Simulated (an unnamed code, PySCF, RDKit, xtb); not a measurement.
# NaNO2: a search for the lowest isomer, part 2 of 2

Only the formula NaNO2 is given. Aim: find the structure of lowest free energy at 298.15 K, then its properties.

xtb, the unnamed code and PySCF; isolated molecules. The steps go on from the part before.

### Step 12. The ranking

Energies in kcal/mol from c109a; G adds the thermal terms to the CCSD(T)/def2-TZVPP energy.

| label | SMILES | spin | B3LYP-D4/def2-TZVP | HF/def2-TZVPP | MP2/def2-TZVPP | CCSD(T)/def2-TZVPP | G | share at equilibrium | T1 |
| --- | --- | --- | --- | --- | --- | --- | --- | --- | --- |
| c109a | [N]1[O][Na][O]1 ‡ | singlet | 0.0 | 0.0 | 0.0 | 0.0 | 0.0 | 100.0 % | 0.021 |
| c349ar | [O][N]1[O][Na]1 ‡ | singlet | 10.5 | 12.7 | 8.6 | 10.1 | 9.7 | < 0.1 % | 0.020 |
| c109at | [N]1[O][Na][O]1 ‡ | triplet | 50.4 | 34.5 | 62.1 | 56.0 | 54.2 | < 0.1 % | 0.025 |

‡ marks the bonded skeleton alone, with all bonds drawn single: no Lewis structure was assigned that passes a check against the bond lengths.

Lowest found: c109a, `[N]1[O][Na][O]1` ‡, a singlet of point group C2v. Bond lengths: N1–O3 1.258 Å, Na2–O3 2.212 Å, N1–O4 1.258 Å, Na2–O4 2.212 Å. Angles: N1–O3–Na2 93.4°, O3–N1–O4 115.7°, O3–Na2–O4 57.6°, N1–O4–Na2 93.4°.

```xyz
4

N    -1.1957   -0.5933    0.3235
Na   -0.1108    1.6706   -0.3847
O    -1.6343    0.0869   -0.6397
O    -0.2001   -0.1116    0.9230
```

‡ marks the bonded skeleton alone, with all bonds drawn single: no Lewis structure was assigned that passes a check against the bond lengths.

### Step 13. Density, orbitals and dipole (PBE0/def2-TZVPD)

input.yaml reads:

```yaml
crystal:
  periodic: [false, false, false]
  atoms:
    - symbol: N
      position_ang: [-1.195654, -0.593253, 0.323452]
    - symbol: Na
      position_ang: [-0.110818, 1.670573, -0.384700]
    - symbol: O
      position_ang: [-1.634294, 0.086879, -0.639671]
    - symbol: O
      position_ang: [-0.200100, -0.111595, 0.923004]
basis:
  gaussian:
    orbitals: def2-TZVPD
hamiltonian:
  xc: pbe0
output:
  forces: true
  orbitals: {seedname: orbitals}
```

Started as:

```
$ dft run input.yaml --threads 2 --pin off --max-ram 4350MiB --events-out events.jsonl --progress --plain --runs-dir runs
```

The log of the run (excerpt; [...] marks lines left out):

```text
Warning: RAYON_NUM_THREADS=2 ignored (pool sized by the plan → 2); use --threads N
Functional definition: PBE0
  name "PBE0"
[...]
877 factors; their error is unknown
[...]
mean field -9992.92877730 eV, -367.2333591155 hartree, gradient 1.9e-5 eV, S^2 0.000000; 0 other end points of the search recorded, 0 dependent functions left out
[...]
reference -9992.92881345 eV, -367.2333604438 hartree; 17, 17 occupied and 135, 135 virtual orbitals, 877 factors
Total energy: -9992.92881345 eV, -367.2333604438 hartree
Atom 0 at    -1.195654    -0.593253     0.323452 Å, force     0.207696     0.432985    -0.135657 eV/Å
Atom 1 at    -0.110818     1.670573    -0.384700 Å, force    -0.022196    -0.046495     0.014520 eV/Å
Atom 2 at    -1.634294     0.086879    -0.639671 Å, force     0.290799    -0.246363     0.478509 eV/Å
Atom 3 at    -0.200100    -0.111595     0.923004 Å, force    -0.476300    -0.140127    -0.357372 eV/Å
Dipole moment:     0.664720     1.387268    -0.433893 e Å
```

It took 2.3 s on 2 threads of Intel Xeon at 2.70GHz, shared host.

### Step 14. Frequencies after a tight-binding relaxation (GFN2-xTB)

start.xyz reads:

```xyz
4
c109a
N     -1.195654    -0.593253     0.323452
Na    -0.110818     1.670573    -0.384700
O     -1.634294     0.086879    -0.639671
O     -0.200100    -0.111595     0.923004
```

Started as:

```
$ xtb start.xyz --gfn 2 --ohess tight
```

The log of the run (excerpt; [...] marks lines left out):

```text
* xtb version 6.7.1
[...]
          :  # basis functions                  16          :
[...]
          :  # electrons                        18          :
[...]
          :  Hamiltonian                  GFN2-xTB          :
[...]
          :  net charge                          0          :
          :  unpaired electrons                  0          :
[...]
   *** convergence criteria satisfied after 12 iterations ***
[...]
   *** GEOMETRY OPTIMIZATION CONVERGED AFTER 8 ITERATIONS ***
[...]
   *** convergence criteria satisfied after 3 iterations ***
[...]
         ::                     SUMMARY                     ::
         :::::::::::::::::::::::::::::::::::::::::::::::::::::
         :: total energy             -11.229036585828 Eh    ::
         :: gradient norm              0.000070164539 Eh/a0 ::
         :: HOMO-LUMO gap              2.195639083698 eV    ::
         ::.................................................::
         :: SCC energy               -11.261843515684 Eh    ::
         :: -> isotropic ES            0.083550980098 Eh    ::
         :: -> anisotropic ES          0.002120557825 Eh    ::
         :: -> anisotropic XC          0.003886449006 Eh    ::
         :: -> dispersion             -0.001187611665 Eh    ::
         :: repulsion energy           0.032806929856 Eh    ::
         :: add. restraining           0.000000000000 Eh    ::
         :: total charge               0.000000000000 e     ::
         :::::::::::::::::::::::::::::::::::::::::::::::::::::
[...]
         9        2.0000           -0.3542214              -9.6389 (HOMO)
        10                         -0.2735331              -7.4432 (LUMO)
[...]
     #   Z          covCN         q      C6AA      α(0)
Molecule has the following symmetry elements: (C2) 2*(sigma)
It seems to be the C2v point group
     1   7 N        2.528     0.236    17.441     6.202
     2  11 Na       1.993     0.643    68.897    26.861
     3   8 O        1.580    -0.439    21.672     6.282
     4   8 O        1.580    -0.439    21.672     6.282
[...]
          | TOTAL ENERGY              -11.229036585828 Eh   |
          | TOTAL ENTHALPY            -11.213876549145 Eh   |
          | TOTAL FREE ENERGY         -11.246106042461 Eh   |
          | GRADIENT NORM               0.000070156049 Eh/α |
[...]
```

### Step 15. Electronic excitations (TD-B3LYP/def2-SVPD)

An in-house driver calls PySCF's response routines at TD-B3LYP/def2-SVPD; it has no typed input.

The log of the run:

```text
coarse grid: 4864 points
cycle   1  E = -367.0358286105  dE =  5.194e-01  |g| = 9.985e-01  |ddm| = 2.247e+00
cycle   2  E = -366.4942100064  dE =  5.416e-01  |g| = 1.986e+00  |ddm| = 2.002e+00
cycle   3  E = -367.2184072114  dE = -7.242e-01  |g| = 8.995e-02  |ddm| = 1.314e+00
cycle   4  E = -367.2196097514  dE = -1.203e-03  |g| = 5.311e-02  |ddm| = 1.511e-01
cycle   5  E = -367.2202831341  dE = -6.734e-04  |g| = 9.297e-03  |ddm| = 6.517e-02
cycle   6  E = -367.2202994218  dE = -1.629e-05  |g| = 1.577e-03  |ddm| = 7.357e-03
cycle   7  E = -367.2202991904  dE =  2.314e-07  |g| = 1.906e-03  |ddm| = 2.122e-03
final grid: 44728 points
cycle   8  E = -367.2760014281  dE = -9.504e-06  |g| = 8.557e-03  |ddm| = 3.129e-02
cycle   9  E = -367.2759320396  dE =  6.939e-05  |g| = 2.092e-02  |ddm| = 1.852e-02
cycle  10  E = -367.2760135054  dE = -8.147e-05  |g| = 2.921e-03  |ddm| = 1.405e-02
cycle  11  E = -367.2760150992  dE = -1.594e-06  |g| = 5.222e-04  |ddm| = 2.160e-03
cycle  12  E = -367.2760151500  dE = -5.083e-08  |g| = 1.388e-04  |ddm| = 5.014e-04
cycle  13  E = -367.2760151544  dE = -4.383e-09  |g| = 1.824e-05  |ddm| = 1.430e-04
cycle  14  E = -367.2760151545  dE = -7.532e-11  |g| = 3.794e-06  |ddm| = 2.047e-05
converged SCF energy = -367.2760151545

Static polarisability (au): isotropic 31.633, principal 21.310 35.075 38.514

Singlet excitations
state   eV       nm        f      main configurations
  1   3.5432    349.9   0.00026   H->L+1 0.96
  2   3.6964    335.4   0.11402   H->L 1.00
  3   4.5121    274.8   0.00000   H-1->L+1 0.94
  4   4.6127    268.8   0.00020   H-1->L 0.97
  5   5.0823    244.0   0.00000   H-2->L 0.99
  6   5.2053    238.2   0.05146   H->L+3 0.95
  7   5.2654    235.5   0.02968   H->L+2 0.98
  8   5.8813    210.8   0.00389   H->L+4 0.95

Triplet excitations (Tamm-Dancoff, eV): 2.4840 3.3520 4.0679
```

The roots found:

| excited state | energy (eV) | strength |
| --- | --- | --- |
| 1 | 3.543 | 0.0003 |
| 2 | 3.696 | 0.1140 |
| 3 | 4.512 | 0.0000 |
| 4 | 4.613 | 0.0002 |
| 5 | 5.082 | 0.0000 |
| 6 | 5.205 | 0.0515 |
| 7 | 5.265 | 0.0297 |
| 8 | 5.881 | 0.0039 |

### Step 16. NMR shieldings (GIAO PBE0/pcSseg-1)

An in-house driver calls PySCF's response routines at GIAO PBE0/pcSseg-1; it has no typed input.

The log of the run:

```text
coarse grid: 4864 points
cycle   1  E = -366.9061273313  dE =  5.164e-01  |g| = 9.917e-01  |ddm| = 1.961e+00
cycle   2  E = -366.5314265309  dE =  3.747e-01  |g| = 1.791e+00  |ddm| = 1.347e+00
cycle   3  E = -367.0748203461  dE = -5.434e-01  |g| = 1.088e-01  |ddm| = 8.543e-01
cycle   4  E = -367.0768709932  dE = -2.051e-03  |g| = 4.725e-02  |ddm| = 1.264e-01
cycle   5  E = -367.0773408509  dE = -4.699e-04  |g| = 6.349e-03  |ddm| = 4.022e-02
cycle   6  E = -367.0773470231  dE = -6.172e-06  |g| = 9.058e-04  |ddm| = 3.263e-03
final grid: 44728 points
cycle   7  E = -367.1238765495  dE =  3.179e-06  |g| = 1.423e-02  |ddm| = 1.567e-02
cycle   8  E = -367.1237989340  dE =  7.762e-05  |g| = 2.569e-02  |ddm| = 1.797e-02
cycle   9  E = -367.1239085737  dE = -1.096e-04  |g| = 2.210e-03  |ddm| = 1.206e-02
cycle  10  E = -367.1239093269  dE = -7.532e-07  |g| = 9.805e-04  |ddm| = 1.766e-03
cycle  11  E = -367.1239094996  dE = -1.727e-07  |g| = 1.329e-04  |ddm| = 6.111e-04
cycle  12  E = -367.1239095031  dE = -3.542e-09  |g| = 3.242e-05  |ddm| = 1.142e-04
cycle  13  E = -367.1239095033  dE = -1.857e-10  |g| = 5.209e-06  |ddm| = 2.519e-05
converged SCF energy = -367.1239095033

GIAO shielding tensors (ppm)
atom      isotropic    diamagn.    paramagn.     s11        s22        s33       span
  0 N     -455.697     301.719    -757.416  -1129.119   -309.600     71.628   1200.747
  1 Na     578.511     627.797     -49.286    543.216    590.049    602.268     59.052
  2 O     -382.796     399.535    -782.331   -812.446   -436.103    100.161    912.607
  3 O     -382.793     396.361    -779.155   -812.444   -436.101    100.164    912.608
```

Isotropic shieldings (absolute, not shifts):

| atoms | shielding (ppm) |
| --- | --- |
| N1 | -455.7 |
| Na2 | 578.5 |
| O3 | -382.8 |
| O4 | -382.8 |

### Step 17. The cation at the same geometry (PBE0/def2-TZVPD)

input.yaml reads:

```yaml
crystal:
  periodic: [false, false, false]
  atoms:
    - {symbol: "N", position_ang: [-1.195654, -0.593253, 0.323452]}
    - {symbol: Na, position_ang: [-0.110818, 1.670573, -0.384700]}
    - {symbol: O, position_ang: [-1.634294, 0.086879, -0.639671]}
    - {symbol: O, position_ang: [-0.200100, -0.111595, 0.923004]}
basis:
  gaussian:
    orbitals: def2-TZVPD
total_charge: 1
magnetization:
  spin_polarized: true
  initial_magnetization: 1
hamiltonian:
  xc: {name: PBE0}
```

Started as:

```
$ dft run input.yaml --threads 2 --pin off --max-ram 4350MiB --events-out events.jsonl --progress --plain --runs-dir runs
```

The log of the run:

```text
Warning: RAYON_NUM_THREADS=2 ignored (pool sized by the plan → 2); use --threads N
Functional definition: PBE0
  name "PBE0"
  parameter a = 0.25
  parameter kappa = 0.804
  parameter beta = 0.06672455060314922
  exchange = (1 - a)*pbe_x(kappa = kappa, mu = beta*pi^2/3) + a*exact_x
  correlation = pbe_c(beta = beta)
877 factors; their error is unknown
mean field evaluation 1: about -9976.3033 eV, gradient 5.1e1 eV
mean field evaluation 2: about -9963.8572 eV, gradient 7.9e1 eV
mean field evaluation 4: about -9984.0675 eV, gradient 2.3e0 eV
mean field evaluation 8: about -9984.0879 eV, gradient 1.7e-1 eV
mean field evaluation 16: about -9984.1372 eV, gradient 1.1e-4 eV
mean field evaluation 32: about -9982.9697 eV, gradient 9.0e0 eV
mean field -9984.13717511 eV, -366.9102736942 hartree, gradient 1.8e-5 eV, S^2 0.756214; 4 other end points of the search recorded, 0 dependent functions left out
reference -9984.13721019 eV, -366.9102749834 hartree; 17, 16 occupied and 135, 136 virtual orbitals, 877 factors
Total energy: -9984.13721019 eV, -366.9102749834 hartree
```

It took 6.3 s on 2 threads of Intel Xeon at 2.70GHz, shared host.

Difference from the parent: 8.79 eV.

### Step 18. The anion at the same geometry (PBE0/def2-TZVPD)

input.yaml reads:

```yaml
crystal:
  periodic: [false, false, false]
  atoms:
    - {symbol: N, position_ang: [-1.195654, -0.593253, 0.323452]}
    - {symbol: Na, position_ang: [-0.110818, 1.670573, -0.384700]}
    - {symbol: O, position_ang: [-1.634294, 0.086879, -0.639671]}
    - {symbol: O, position_ang: [-0.200100, -0.111595, 0.923004]}
basis:
  gaussian: {orbitals: def2-TZVPD}
total_charge: -1
magnetization: {spin_polarized: true, initial_magnetization: 1}
hamiltonian: {xc: pbe0}
scf: {lower_state_search: "off"}
```

Started as:

```
$ dft run input.yaml --threads 2 --pin off --max-ram 4350MiB --events-out events.jsonl --progress --plain --runs-dir runs
```

The log of the run (excerpt; [...] marks lines left out):

```text
Warning: RAYON_NUM_THREADS=2 ignored (pool sized by the plan → 2); use --threads N
Functional definition: PBE0
  name "PBE0"
[...]
877 factors; their error is unknown
[...]
mean field -9993.49415310 eV, -367.2541362927 hartree, gradient 7.0e-6 eV, S^2 0.750065; 0 other end points of the search recorded, 0 dependent functions left out
reference -9993.49420421 eV, -367.2541381710 hartree; 18, 17 occupied and 134, 135 virtual orbitals, 877 factors
Total energy: -9993.49420421 eV, -367.2541381710 hartree
Checks for a lower state left out: stability, starts, cluster_reference, orbital_swaps, neighbouring_geometries, increment
```

Run time: 2.2 s. Hardware: 2 threads of Intel Xeon at 2.70GHz, shared host.

Parent less the species with the added electron: 0.57 eV.

### Step 19. The triplet at the same geometry (PBE0/def2-TZVPD)

input.yaml: that of step 18 with these lines changed.

```diff
@@ -9,5 +9,3 @@
   gaussian: {orbitals: def2-TZVPD}
-total_charge: -1
-magnetization: {spin_polarized: true, initial_magnetization: 1}
+magnetization: {spin_polarized: true, initial_magnetization: 2}
 hamiltonian: {xc: pbe0}
-scf: {lower_state_search: "off"}
```

Started as:

```
$ dft run input.yaml --threads 2 --pin off --max-ram 4350MiB --events-out events.jsonl --progress --plain --runs-dir runs
```

The log of the run:

```text
Warning: RAYON_NUM_THREADS=2 ignored (pool sized by the plan → 2); use --threads N
Functional definition: PBE0
  name "PBE0"
  parameter a = 0.25
  parameter kappa = 0.804
  parameter beta = 0.06672455060314922
  exchange = (1 - a)*pbe_x(kappa = kappa, mu = beta*pi^2/3) + a*exact_x
  correlation = pbe_c(beta = beta)
877 factors; their error is unknown
mean field evaluation 1: about -9986.4129 eV, gradient 3.4e1 eV
mean field evaluation 2: about -9975.7311 eV, gradient 5.8e1 eV
mean field evaluation 4: about -9990.3288 eV, gradient 4.8e0 eV
mean field evaluation 8: about -9990.4066 eV, gradient 1.5e-1 eV
mean field evaluation 16: about -9990.4566 eV, gradient 3.2e-4 eV
mean field evaluation 32: about -9990.0632 eV, gradient 1.9e0 eV
mean field -9990.45656656 eV, -367.1425070464 hartree, gradient 3.3e-5 eV, S^2 2.009195; 6 other end points of the search recorded, 0 dependent functions left out
reference -9990.45661114 eV, -367.1425086846 hartree; 18, 16 occupied and 134, 136 virtual orbitals, 877 factors
Total energy: -9990.45661114 eV, -367.1425086846 hartree
```

Wall time 6.6 s (2 threads of Intel Xeon at 2.70GHz, shared host).

It lies 2.47 eV above the singlet.

### Step 20. Stability of the closed-shell solution (PBE0/def2-SVP)

run.py reads:

```python
from pyscf import gto, dft

mol = gto.Mole()
mol.atom = [
    ('N', (-1.195654, -0.593253, 0.323452)),
    ('Na', (-0.110818, 1.670573, -0.384700)),
    ('O', (-1.634294, 0.086879, -0.639671)),
    ('O', (-0.200100, -0.111595, 0.923004)),
]
mol.verbose = 3
mol.spin = 0
mol.basis = 'def2-svp'
mol.max_memory = 3100
mol.build()

ks = dft.RKS(mol)
ks.xc = 'pbe0'
ks = ks.density_fit(auxbasis='def2-universal-jkfit')
ks.grids.level = 3
ks.max_cycle = 100
ks.kernel()
if not ks.converged:
    ks = ks.newton().run(ks.mo_coeff, ks.mo_occ)

energy = ks.e_tot
print('Final energy', energy)
mo_i, mo_e, stable_i, stable_e = ks.stability(internal=True, external=True, return_status=True)
print('stable: internal', stable_i, 'external', stable_e)
```

Started as:

```
$ OMP_NUM_THREADS=2 python run.py
```

The log of the run:

```text
converged SCF energy = -366.925948957461
Final energy -366.9259489574611
<class 'pyscf.df.df_jk.DFRKS'> wavefunction is stable in the internal stability analysis
<class 'pyscf.df.df_jk.DFRKS'> wavefunction is stable in the real -> complex stability analysis
<class 'pyscf.df.df_jk.DFRKS'> wavefunction is stable in the RHF/RKS -> UHF/UKS stability analysis
stable: internal True external True
```

### Step 21. Summary of results

This closing draws on all 2 parts.

```
                                                     quantity                                                                              value
                                       lowest structure found                                                    [N]1[O][Na][O]1 ‡, singlet, C2v
                                                next finalist                               [O][N]1[O][Na]1 ‡, singlet, 9.7 kcal/mol higher in G
                    share at equilibrium, among the finalists                                                                            100.0 %
                                                       funnel  10 starts, 3 minima at GFN2-xTB, 6 screening runs, 1 rescued, 3 relaxed, 3 ranked
harmonic wavenumbers, lowest and highest (B3LYP-D4/def2-TZVP)                                                                  228 and 1318 cm⁻¹
                          rotational constants, same geometry                                                        0.4643, 0.2255, 0.1518 cm⁻¹
                              dipole moment (PBE0/def2-TZVPD)                                                                             7.68 D
                                HOMO energy (PBE0/def2-TZVPD)                                                                           -6.13 eV
                                LUMO energy (PBE0/def2-TZVPD)                                                                           -1.45 eV
                              HOMO–LUMO gap (PBE0/def2-TZVPD)                                                                            4.69 eV
                       lowest excitation (TD-B3LYP/def2-SVPD)                                                                3.54 eV (f = 0.000)
                 strongest of the states computed, same level                                                                3.70 eV (f = 0.114)
          lowest triplet excitation, same level, Tamm-Dancoff                                                                            2.48 eV
                                   vertical ionisation energy                                                                            8.79 eV
                                   vertical electron affinity                                                                            0.57 eV
                                vertical triplet less singlet                                                                           +2.47 eV
```

**Reading.** The search ends on `[N]1[O][Na][O]1` ‡. The next finalist is drawn with the same bonds, or is the same ion pair with the metal elsewhere. B3LYP-D4/def2-TZVP, HF/def2-TZVPP and MP2/def2-TZVPP already put its bonding pattern lowest among the structures in one piece. A large T1 diagnostic among the finalists warns that one reference determinant may not suffice. It concerns: the winner; the finalist [O][N]1[O][Na]1 ‡ (singlet). The search is not exhaustive (a finite list of starts, one conformer a finalist), so a lower isomer can't be ruled out.

‡ marks the bonded skeleton alone, with all bonds drawn single: no Lewis structure was assigned that passes a check against the bond lengths.
